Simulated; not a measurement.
# Cs2H6Pt: the cost of one run

Method: DFT PBE, scalar-relativistic, plane waves, PAW.

1 further run of the same task is left out (it didn't finish).

## (1) Starting point

It takes space group P-62m (No. 189, hexagonal). The conventional cell has a = 7.565 Å, b = 7.565 Å, c = 3.712 Å, α = 90.00°, β = 90.00°, γ = 120.00°. Around Cs (site symmetry -6) lie 9 H at 2.93 to 2.96 Å. Around H (site symmetry m2m) lie 4 Cs at 2.96 Å and 1 Pt at 3.03 Å. H (site symmetry m2m) has 2 Pt at 2.61 Å and 2 Cs at 2.93 Å as nearest neighbours. Pt (site symmetry -62m) is surrounded by 9 H at 2.61 to 3.03 Å.

Coordinates:

```xyz
9
Lattice="7.5649 0.0000 0.0000 -3.7825 6.5514 0.0000 0.0000 0.0000 3.7124" Properties=species:S:1:pos:R:3 pbc="T T T"
Cs    0.0000    4.3676    1.8562
Cs    3.7825    2.1838    1.8562
H     4.5359    0.0000    0.0000
H     1.5145    2.6232    0.0000
H    -2.2680    3.9282    0.0000
H     1.8292    0.0000    1.8562
H     2.8679    4.9673    1.8562
H    -0.9146    1.5841    1.8562
Pt    0.0000    0.0000    0.0000
```

This is candidate A: Ti6Si2B type (P-62m, No. 189).

(A quick probe on a coarse mesh, which set the mesh and smearing, is not shown.)

## (3) Coarse relaxation (candidate A)

The input, input.yaml:

```yaml
crystal:
  lattice:
    - [7.5649465161, 0.0, 0.0]
    - [-3.7824732581, 6.5514358612, 0.0]
    - [0.0, 0.0, 3.7123576422]
  atoms:
    - { symbol: Cs, position: [0.3333333333, 0.6666666667, 0.5] }
    - { symbol: Cs, position: [0.6666666667, 0.3333333333, 0.5] }
    - { symbol: H, position: [0.5996, 0.0, 0.0] }
    - { symbol: H, position: [0.4004, 0.4004, 0.0] }
    - { symbol: H, position: [0.0, 0.5996, 0.0] }
    - { symbol: H, position: [0.2418, 0.0, 0.5] }
    - { symbol: H, position: [0.7582, 0.7582, 0.5] }
    - { symbol: H, position: [0.0, 0.2418, 0.5] }
    - { symbol: Pt, position: [0.0, 0.0, 0.0] }
basis:
  ecutwfc: 420
kpoints:
  mp_grid: { grid: [3, 3, 6] }
hamiltonian:
  xc: pbe
scf:
  occupations: { method: gaussian, width: 0.1 }
  lower_state_search: "off"
output:
  forces: true
  stress: true
  eigenvalues: true
relax:
  adjacent_minimum: "off"
  f_tol: 0.04
  max_steps: 70
  cell: { stress_tol: 0.4 }
```

Started as:

```
$ dft run input.yaml --threads 1 --pin off --max-ram 2560MiB --backend cpu --events-out ev --progress --plain --runs-dir out
```

Q: Estimate wall time and peak memory on 1 thread of Arm Neoverse V2, shared host.

About 91 s, with a peak of 0.4 GiB.
